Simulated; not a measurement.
# SnGe2: what a guessed cell relaxes into, part 3 of 3

The task: take a trial cell of SnGe2 to zero force and stress.

DFT PBE, scalar-relativistic, plane waves, PAW.

**4. Full relaxation**

The end of the coarse run is made exact in the group found at a tolerance of 0.06 Å and reduced to its primitive cell.

Contents of input.yaml:

```yaml
crystal:
  lattice:
    - [0.0, 3.3901821518, 3.3901821518]
    - [3.3901821518, 0.0, 3.3901821518]
    - [3.3901821518, 3.3901821518, 0.0]
  atoms:
    - { symbol: Sn, position: [0.0, 0.0, 0.0] }
    - { symbol: Ge, position: [0.25, 0.25, 0.25] }
    - { symbol: Ge, position: [0.75, 0.75, 0.75] }
basis:
  ecutwfc: 420
kpoints:
  mp_grid: { grid: [12, 12, 12] }
hamiltonian:
  xc: pbe
scf:
  occupations: { method: gaussian, width: 0.1 }
output:
  forces: true
  stress: true
  eigenvalues: true
relax:
  adjacent_minimum: "off"
  f_tol: 0.01
  max_steps: 80
  cell: { stress_tol: 0.05 }
```

Launch:

```
dft run input.yaml --threads 1 --pin off --max-ram 2560MiB --backend cpu --events-out ev --progress --plain --runs-dir out
```

The program printed:

```text
Warning: RAYON_NUM_THREADS=1 ignored (pool sized by the plan → 1); use --threads N
Engine: dft, x86_64-unknown-linux-gnu
Pseudopotentials: kind: paw
Pseudopotential: Sn, paw, valence charge 14, recommended cutoff 420 eV (normal), Sn.paw
Pseudopotential: Ge, paw, valence charge 14, recommended cutoff 420 eV (normal), Ge.paw
Functional definition: PBE
  parameter kappa = 0.804
  parameter beta = 0.06672455060314922
  exchange = pbe_x(kappa = kappa, mu = beta*pi^2/3)
  correlation = pbe_c(beta = beta)
Crystal: 3 atoms, lattice volume = 77.929 Å³
Basis set: ecut = 420 eV, 1471 PW (Γ), exchange–correlation on 72×72×72 points (8 copies of the dense FFT grid, shifted against one another)
Bands: 26, of which v1, the nominal top of the filled ones, is band 21 counted from 1 (20 counted from 0)
Symmetry: 48 space group operations
Space group: Fm-3m (ITA 225), of the structure as read, at distance tolerance 4.3e-5 Å
k-points: 72 of 1728
Non-local potential: Sn, projectors of the file, l = 0: 2, l = 1: 2, l = 2: 2, l = 3: 2
Non-local potential: Ge, projectors of the file, l = 0: 2, l = 1: 2, l = 2: 3, l = 3: 1
PAW form: soft (Blöchl's): semilocal exchange-correlation on the pseudo side does not see the compensation charge
PAW one-centre angular grid: Sn, 590 points (default); XC on 64 Gauss nodes
PAW one-centre angular grid: Ge, 590 points (default); XC on 64 Gauss nodes
Initial density: superposition of atomic densities (neutral atoms: chi_scale 0, normalization atom), corrected by the library's trained network
Initial wavefunctions: pseudopotential atomic-orbital guess
Functional: x = pbe(κ = 0.804, μ = 0.2195149727645171), c = pbe(β = 0.06672455060314922)
SCF iter   1: F=—  HF=-14613.095696 eV  |F-HF|=—  |Δ(HF+E_count)|=         —  Δρ=1.31e-3  dr2=1.41e-3  ethr=1.77e-3  ⟨swp⟩=5.8  Hψ=7883  notcnv=0
preconditioner: auto → LDOS  [metal: Δε(μ)=0.036 eV  Ē_g=21.171 eV  σ=0.100 eV  W_gap=0.20  n_scr=14 (ndim 8)  ℏωp=27.3 eV  f_vac=0.053  D(μ)=2.07/eV (n_scr^D=14)  β→1.0]
SCF iter   2: F=—  HF=-14613.095182 eV  |F-HF|=—  |Δ(HF+E_count)|=   5.14e-4  Δρ=8.03e-4  dr2=3.65e-4  ethr=3.35e-6  ⟨swp⟩=2.0  Hψ=3980  notcnv=0
SCF iter   3: F=—  HF=-14613.095190 eV  |F-HF|=—  |Δ(HF+E_count)|=   8.31e-6  Δρ=4.92e-4  dr2=1.71e-4  ethr=8.69e-7  ⟨swp⟩=2.0  Hψ=3363  notcnv=0
SCF iter   4: F=—  HF=-14613.095062 eV  |F-HF|=—  |Δ(HF+E_count)|=   1.28e-4  Δρ=1.17e-4  dr2=1.52e-5  ethr=4.08e-7  ⟨swp⟩=2.0  Hψ=3362  notcnv=0
SCF iter   5: F=—  HF=-14613.095056 eV  |F-HF|=—  |Δ(HF+E_count)|=   6.14e-6  Δρ=5.86e-5  dr2=2.60e-6  ethr=3.62e-8  ⟨swp⟩=2.0  Hψ=2643  notcnv=0
SCF iter   6: F=—  HF=-14613.095056 eV  |F-HF|=—  |Δ(HF+E_count)|=   7.10e-8  Δρ=1.52e-5  dr2=1.18e-7  ethr=6.20e-9  ⟨swp⟩=2.0  Hψ=3365  notcnv=0
SCF iter   7: F=-14613.095056 eV  HF=-14613.095056 eV  |F-HF|=3.32e-9  |Δ(HF+E_count)|=   6.02e-8  Δρ=2.82e-6  dr2=3.69e-9  ethr=2.38e-10  ⟨swp⟩=6.8  Hψ=7407  notcnv=0
SCF 1 converged in 7 iterations: F = -14613.095056 eV  dr2 = 3.69e-9
relax step   1: F+E_penalty+E_count = -14613.09505558 eV  Δ(F+E_penalty+E_count) = +0.000e0 eV  max|allowed force component| = 1.542e-17 eV/Å  Δτ_max = 0.0000 Å  P = +0.213 GPa  Ω = 77.929 Å³  (7 SCF iters, dr2 threshold 1.00e-7 eV, accepted)
Crystal: 3 atoms, lattice volume = 78.358 Å³
Initial density: handed on by an earlier stage of this run
Initial wavefunctions: those handed on with the density
iter 1 solved again at ethr=4.17e-8 eV; its pass at ethr=3.10e-3 eV (dr2=1.75e-5 eV) is discarded
SCF iter   1: F=—  HF=-14613.095197 eV  |F-HF|=—  |Δ(HF+E_count)|=         —  Δρ=1.26e-4  dr2=1.57e-5  ethr=4.17e-8  ⟨swp⟩=3.0  Hψ=9729  notcnv=0
preconditioner: auto → LDOS  [metal: Δε(μ)=0.027 eV  Ē_g=21.149 eV  σ=0.100 eV  W_gap=0.15  n_scr=14 (ndim 8)  ℏωp=27.2 eV  f_vac=0.057  D(μ)=2.10/eV (n_scr^D=14)  β→1.0]
SCF iter   2: F=—  HF=-14613.095193 eV  |F-HF|=—  |Δ(HF+E_count)|=   4.41e-6  Δρ=3.61e-5  dr2=1.95e-6  ethr=3.73e-8  ⟨swp⟩=1.3  Hψ=1900  notcnv=0
SCF iter   3: F=—  HF=-14613.095193 eV  |F-HF|=—  |Δ(HF+E_count)|=   3.74e-7  Δρ=2.03e-5  dr2=2.31e-7  ethr=4.64e-9  ⟨swp⟩=2.0  Hψ=3405  notcnv=0
SCF iter   4: F=-14613.095193 eV  HF=-14613.095193 eV  |F-HF|=2.58e-8  |Δ(HF+E_count)|=   1.78e-7  Δρ=6.72e-6  dr2=4.88e-8  ethr=2.71e-10  ⟨swp⟩=5.4  Hψ=8063  notcnv=0
SCF 2 converged in 4 iterations: F = -14613.095193 eV  dr2 = 4.88e-8
relax step   2: F+E_penalty+E_count = -14613.09519282 eV  Δ(F+E_penalty+E_count) = -1.372e-4 eV  max|allowed force component| = 2.097e-16 eV/Å  Δτ_max = 0.0000 Å  P = -0.052 GPa  Ω = 78.358 Å³  energy of the carried Pulay correction = -7.748e-5 eV  (4 SCF iters, dr2 threshold 1.14e-7 eV, accepted)
Crystal: 3 atoms, lattice volume = 78.274 Å³
iter 1 solved again at ethr=1.21e-9 eV; its pass at ethr=3.10e-3 eV (dr2=5.08e-7 eV) is discarded
SCF iter   1: F=—  HF=-14613.095225 eV  |F-HF|=—  |Δ(HF+E_count)|=         —  Δρ=2.62e-5  dr2=5.41e-7  ethr=1.21e-9  ⟨swp⟩=3.0  Hψ=9760  notcnv=0
preconditioner: auto → LDOS  [metal: Δε(μ)=0.029 eV  Ē_g=21.151 eV  σ=0.100 eV  W_gap=0.16  n_scr=14 (ndim 8)  ℏωp=27.2 eV  f_vac=0.057  D(μ)=2.10/eV (n_scr^D=14)  β→1.0]
SCF iter   2: F=—  HF=-14613.095222 eV  |F-HF|=—  |Δ(HF+E_count)|=   3.70e-6  Δρ=9.96e-6  dr2=8.44e-8  ethr=1.21e-9  ⟨swp⟩=2.0  Hψ=3140  notcnv=0
SCF iter   3: F=—  HF=-14613.095222 eV  |F-HF|=—  |Δ(HF+E_count)|=   7.17e-9  Δρ=7.57e-6  dr2=2.40e-8  ethr=2.01e-10  ⟨swp⟩=2.0  Hψ=3405  notcnv=0
SCF iter   4: F=-14613.095222 eV  HF=-14613.095222 eV  |F-HF|=4.04e-10  |Δ(HF+E_count)|=   3.63e-8  Δρ=1.01e-6  dr2=1.27e-9  ethr=1.59e-11  ⟨swp⟩=2.5  Hψ=7128  notcnv=0
SCF 3 converged in 4 iterations: F = -14613.095222 eV  dr2 = 1.27e-9
relax step   3: F+E_penalty+E_count = -14613.09522167 eV  Δ(F+E_penalty+E_count) = -2.885e-5 eV  max|allowed force component| = 1.665e-16 eV/Å  Δτ_max = 0.0000 Å  P = -0.000 GPa  Ω = 78.274 Å³  energy of the carried Pulay correction = -6.233e-5 eV  (4 SCF iters, dr2 threshold 6.67e-9 eV, accepted)
Initial wavefunctions: pseudopotential atomic-orbital guess (no wavefunctions were taken with the density)
iter 1 solved again at ethr=2.32e-7 eV; its pass at ethr=3.10e-3 eV (dr2=9.73e-5 eV) is discarded
SCF iter   1: F=—  HF=-14613.095293 eV  |F-HF|=—  |Δ(HF+E_count)|=         —  Δρ=4.61e-6  dr2=7.18e-9  ethr=2.32e-7  ⟨swp⟩=2.5  Hψ=11956  notcnv=0
eigensolver tolerance schedule: the retry pair's looser diagonalisation over-reported the residual by 13551.30 of it (diagonalisation noise at an unbounded share of the residual, at the tolerance the schedule requests for it); recorded, not acted on — ethr = c·dr2/N_el stays at c = 1.0e-1
preconditioner: auto → LDOS  [metal: Δε(μ)=0.029 eV  Ē_g=21.152 eV  σ=0.100 eV  W_gap=0.16  n_scr=14 (ndim 8)  ℏωp=27.2 eV  f_vac=0.057  D(μ)=2.10/eV (n_scr^D=14)  β→1.0]
SCF iter   2: F=—  HF=-14613.095289 eV  |F-HF|=—  |Δ(HF+E_count)|=   4.22e-6  Δρ=3.62e-6  dr2=6.44e-9  ethr=1.71e-11  ⟨swp⟩=3.6  Hψ=4890  notcnv=0
SCF iter   3: F=—  HF=-14613.095289 eV  |F-HF|=—  |Δ(HF+E_count)|=   6.76e-9  Δρ=8.21e-7  dr2=7.13e-10  ethr=1.53e-11  ⟨swp⟩=2.0  Hψ=3402  notcnv=0
SCF iter   4: F=—  HF=-14613.095289 eV  |F-HF|=—  |Δ(HF+E_count)|=  2.91e-11  Δρ=3.93e-7  dr2=2.31e-10  ethr=1.70e-12  ⟨swp⟩=2.0  Hψ=3116  notcnv=0
SCF iter   5: F=—  HF=-14613.095289 eV  |F-HF|=—  |Δ(HF+E_count)|=  1.27e-11  Δρ=2.72e-7  dr2=4.02e-11  ethr=1.00e-12  ⟨swp⟩=2.0  Hψ=2726  notcnv=0
SCF iter   6: F=-14613.095289 eV  HF=-14613.095289 eV  |F-HF|=7.28e-12  |Δ(HF+E_count)|=  2.18e-11  Δρ=3.95e-8  dr2=2.64e-12  ethr=1.00e-12  ⟨swp⟩=5.8  Hψ=7696  notcnv=0
SCF 4 converged in 6 iterations: F = -14613.095289 eV  dr2 = 2.64e-12
relax step   4: F+E_penalty+E_count = -14613.09528908 eV  Δ(F+E_penalty+E_count) = -6.741e-5 eV  max|allowed force component| = 1.881e-16 eV/Å  Δτ_max = 0.0000 Å  P = -0.000 GPa  Ω = 78.274 Å³  stress off target by 4.87e-4 GPa  SCF on the basis re-selected at this cell (its energy is not comparable with the rows above)  (6 SCF iters)
basis re-selected at this cell: Δ(F+E_penalty+E_count) = -6.741e-5 eV, ΔP = -0.000 GPa vs the last step (what re-selecting the basis moved, of the pressure what is left beyond the Pulay correction that the steps carried, after the strain that the cell walked since its last selection, with what the two solves' SCF thresholds leave and, on support functions, any second-order correction that the steps lacked; it is no measure of the basis error at this ecutwfc). This SCF's stress stands 4.87e-4 GPa from its target on what of the cell is left free (relax.cell.stress_tol is 5.00e-2 GPa) and its largest allowed force component is 1.88e-16 eV/Å (relax.f_tol is 1.00e-2 eV/Å): within both
SCF converged after 6 iterations
Free energy (F): -14613.095289 eV
Harris-Foulkes:  -14613.095289 eV  (|F-HF|=7.28e-12)
Internal energy: -14613.084803 eV  (E = F + TS)
E sigma→0 (E₀):  -14613.090046 eV
Entropy (-TS):   -0.010486 eV (-3.495 meV/atom)
Fermi energy:    8.518169 eV
--- Per-component energies (eV) ---
  E_band       = -413.485169
  E_kinetic    = 404.965161
  E_local      = -5846.901924  (includes V_loc(G=0)·N_el)
  E_nonlocal   = 796.537244
  E_hartree    = 2710.537634
  E_xc         = -532.126164
  E_vxc        = -222.851372  (∫ρ·V_xc dr)
  E_paw        = -8168.072776  (= ΣΔE_a)
  E_vpaw       = -966.310307  (= ΣTr[D̂ρ^β])
  E_aug_tail   = 0.000844  (compensation charges beyond the density's cutoff)
  E_ewald      = -3978.024822
  E_smearing   = -0.010486  (= −TS)
  E_closure    = 0.000000  (closes the sum)
  Σ components = -14613.095289   (vs F -14613.095289, Δ=0.00e0)
--- Forces (eV/Å), atoms counted from 1 ---
  atom   1  Sn    -0.00000000     0.00000000     0.00000000
  atom   2  Ge     0.00000000     0.00000000     0.00000000
  atom   3  Ge    -0.00000000    -0.00000000    -0.00000000
  max |Σ_I F_I| component: 7.40e-17 eV/Å
--- Stress (GPa, compression-positive) ---
       -0.000487      -0.000000      -0.000000
       -0.000000      -0.000487      -0.000000
       -0.000000      -0.000000      -0.000487
  P = ⅓ Tr σ = -0.0005 GPa (-0.005 kbar)
--- Band table (eV; the first three rows and the last of 72) ---
  k-point 0: bands = ["-16.2956", "-16.2956", "-16.2880", "-16.2880", "-16.2880", "-16.2721", "-16.2721", "-16.2721", "-16.2516", "-16.2516", "-13.0052", "-13.0052", "-13.0052", "-12.9769", "-12.9769", "-3.1437", "2.6834", "6.3203", "7.3348", "7.3348", "7.3348", "7.9098", "7.9098", "7.9098", "11.6244", "11.6244"]
  k-point 1: bands = ["-16.2949", "-16.2949", "-16.2880", "-16.2878", "-16.2878", "-16.2724", "-16.2724", "-16.2721", "-16.2523", "-16.2523", "-13.0054", "-13.0048", "-13.0048", "-12.9770", "-12.9770", "-3.0808", "2.5673", "5.7687", "7.1272", "7.1331", "7.1331", "8.0992", "8.0992", "8.9031", "11.5454", "11.5454"]
  k-point 2: bands = ["-16.2926", "-16.2926", "-16.2876", "-16.2870", "-16.2870", "-16.2731", "-16.2731", "-16.2724", "-16.2545", "-16.2545", "-13.0059", "-13.0038", "-13.0038", "-12.9771", "-12.9771", "-2.8928", "2.2037", "4.8902", "6.8249", "6.8249", "7.2613", "8.3242", "8.3242", "10.2228", "11.5211", "11.5211"]
  k-point 71: bands = ["-16.2858", "-16.2851", "-16.2851", "-16.2837", "-16.2797", "-16.2797", "-16.2772", "-16.2733", "-16.2616", "-16.2616", "-13.0047", "-13.0047", "-12.9949", "-12.9793", "-12.9772", "0.0467", "0.0467", "0.5328", "4.1590", "7.3975", "7.3975", "9.5756", "11.3892", "12.1062", "12.2954", "14.3275"]
--- Relaxed structure (3 steps of the walk, 3 accepted, 1 SCFs on fresh bases) ---
  F+E_penalty+E_count = -14613.09528908 eV   max|allowed force component| = 1.881e-16 eV/Å   (the final SCF, on the basis selected at the relaxed cell)
  cell:  # Å, volume = 78.2743 Å³
    - [-7.260905146876214e-34, 3.395182094178434, 3.395182094178434]
    - [3.395182094178434, -3.1846075205597437e-34, 3.395182094178434]
    - [3.395182094178434, 3.395182094178434, -1.0190744065791178e-33]
  atoms:
    - { symbol: Sn, position: [-1.1406190119937605e-34, -6.672103429431726e-35, 5.567483201647021e-35] }
    - { symbol: Ge, position: [0.25, 0.25, 0.25] }
    - { symbol: Ge, position: [0.75, 0.75, 0.75] }
```

It took 54 s on 1 thread of Intel Xeon at 2.50GHz (Skylake/Cascade Lake), shared host; peak memory 0.47 GiB.

The steps of the relaxation:

```
step  E - E(step 1) (eV/cell)  largest force component (eV/Å)  pressure (GPa)  volume (Å³)
   1                   0.0000                          0.0000            0.21        77.93
   2                  -0.0001                          0.0000           -0.05        78.36
   3                  -0.0002                          0.0000            0.00        78.27
   4                  -0.0002                          0.0000            0.00        78.27
```

Step 1 is the start. Step 4 repeats the geometry before it on a plane-wave basis chosen anew for that cell, so its energy need not be comparable with the rows above.

Lengths and angles in the start's conventional setting:

|  | before | after | change |
| --- | --- | --- | --- |
| a (Å) | 6.780 | 6.790 | +0.1 % |
| b (Å) | 6.780 | 6.790 | +0.1 % |
| c (Å) | 6.780 | 6.790 | +0.1 % |
| volume (Å³/atom) | 25.98 | 26.09 | +0.4 % |
| shortest distance (Å) | 2.936 | 2.940 | +0.1 % |
| space group (0.01 Å) | Fm-3m | Fm-3m | same |

The run keeps the 48 symmetry operations of the start, so it could not have lowered the symmetry.

**5. Changed: starting moments, ecutwfc 18.4 Ry, dr2_threshold 1.0e-06, spin_polarized true**

Contents of input.yaml:

```yaml
crystal:
  lattice:
    - [0.0, 3.3951820942, 3.3951820942]
    - [3.3951820942, 0.0, 3.3951820942]
    - [3.3951820942, 3.3951820942, 0.0]
  atoms:
    - { symbol: Sn, position: [0.0, 0.0, 0.0], spin: 1.0 }
    - { symbol: Ge, position: [0.25, 0.25, 0.25], spin: 1.0 }
    - { symbol: Ge, position: [0.75, 0.75, 0.75], spin: 1.0 }
basis:
  ecutwfc: "18.4 Ry"
kpoints:
  mp_grid: { grid: [12, 12, 12] }
hamiltonian:
  xc: pbe
scf:
  occupations: { method: gaussian, width: 0.1 }
  convergence: { dr2_threshold: 1.0e-06 }
output:
  forces: true
  eigenvalues: true
  stress: true
magnetization:
  spin_polarized: true
```

Launch:

```
dft run input.yaml --threads 1 --pin off --max-ram 2560MiB --backend cpu --events-out ev --progress --plain --runs-dir out
```

The program printed, cut to the lines that bear on the results:

```text
Warning: basis.ecutwfc = 250.34475346308957 eV is below the records' recommended 420 eV, and the density's cutoff is lower with it unless basis.ecutrho_ratio is high enough to keep the records' density cutoff: compare with a run at a higher cutoff
Warning: scf.convergence.dr2_threshold = 1e-6 eV is looser than this run's default, which is 1e-7 eV or tighter. The error in the forces grows as the threshold's square root, so leave the key out unless less accurate forces are enough
Warning: output.stress: scf.convergence.dr2_threshold = 1e-6 eV is looser than the 3e-10 eV advised for a printed stress (1e-10 eV for each atom of the cell: 3). What an SCF threshold leaves in a stress goes as its square root, and in the free energy as the threshold itself, and one [...]
Warning: RAYON_NUM_THREADS=1 ignored (pool sized by the plan → 1); use --threads N
[...]
[... 1 set-up line as earlier in the session ...]
[...]
WARN: the starting moments were not kept: the SCF closed with an absolute magnetisation of 1.0e-5 μB, where they sum to 3 μB in size (3 sites). That is at most 0.1 of that sum. Measured as dr2_m measures the in/out step, that magnetisation stands 4.5e-12 eV from none, at or under the [...]
SCF converged after 16 iterations
Magnetization: -0.0000 μB (21.0000 up, 21.0000 down)
Absolute magnetization: 0.0000 μB (∫|ρ↑−ρ↓|, with the PAW one-centre terms)
Spin contamination: 0.0000 ħ² per cell (⟨S²⟩ above its minimum at these occupations)
Per-site moments (μB) at R_I (Å): [(1.051236118884658e-6, 1.212879501921141), (-1.7203201829594158e-6, 1.2128795019211411), (-1.7203201830788117e-6, 1.212879501921141)]
Free energy (F): -14610.154661 eV
[...]
E sigma→0 (E₀):  -14610.149315 eV
Entropy (-TS):   -0.010692 eV (-3.564 meV/atom)
Fermi energy:    8.501041 eV
[...]
--- Forces (eV/Å), atoms counted from 1 ---
  atom   1  Sn    -0.00000000     0.00000000    -0.00000000
  atom   2  Ge     0.00000000     0.00000000    -0.00000000
  atom   3  Ge    -0.00000000     0.00000000     0.00000000
[...]
--- Stress (GPa, compression-positive) ---
        0.199965      -0.000000      -0.000000
       -0.000000       0.199965      -0.000000
       -0.000000      -0.000000       0.199965
  P = ⅓ Tr σ = 0.2000 GPa (2.000 kbar)
--- Band table (eV; the first three rows and the last of 144) ---
[... band rows left out ...]
[...]
```

It took 27 s on 1 thread of Intel Xeon at 2.50GHz (Skylake/Cascade Lake), shared host; peak memory 0.42 GiB.

| run | ending | energy change | pressure (GPa) | gap (eV) | force (eV/Å) | cycles | time |
| --- | --- | --- | --- | --- | --- | --- | --- |
| step 4 | converged | 0 | 0.0 | 0.00 | 0.00 | - | 54 s |
| variant | converged | +980.2 meV/atom | 0.2 | 0.00 | 0.00 | 16 | 27 s |

Changing the spin polarisation, cutoff and convergence setting moves the energy by +980.2 meV/atom. The moments died out, so spin adds nothing to this shift. The log warns that the cutoff is under what these potentials recommend, so the shift holds truncation error.

**6. What came out**

The summary covers parts 1 to 3. Changes of volume or cell count from the first structure of part 1.

```
                              quantity                                                                      value
symmetry at the end (tolerance 0.05 Å)                                                space group Fm-3m (No. 225)
                     conventional cell  a = 6.790 Å, b = 6.790 Å, c = 6.790 Å, α = 90.00°, β = 90.00°, γ = 90.00°
                                volume                                                              26.09 Å³/atom
     energy over the elements, grey Sn                                                              +0.36 eV/atom
                       gap on the mesh                                                               none (metal)
```

In words: The space group Fm-3m (No. 225) is kept, and the volume per atom grows by 45.1 % from the first guess. The formation energy is positive, so the separate elements lie lower. No finished test with a distortion of lower symmetry is shown, so the end may be a saddle point.
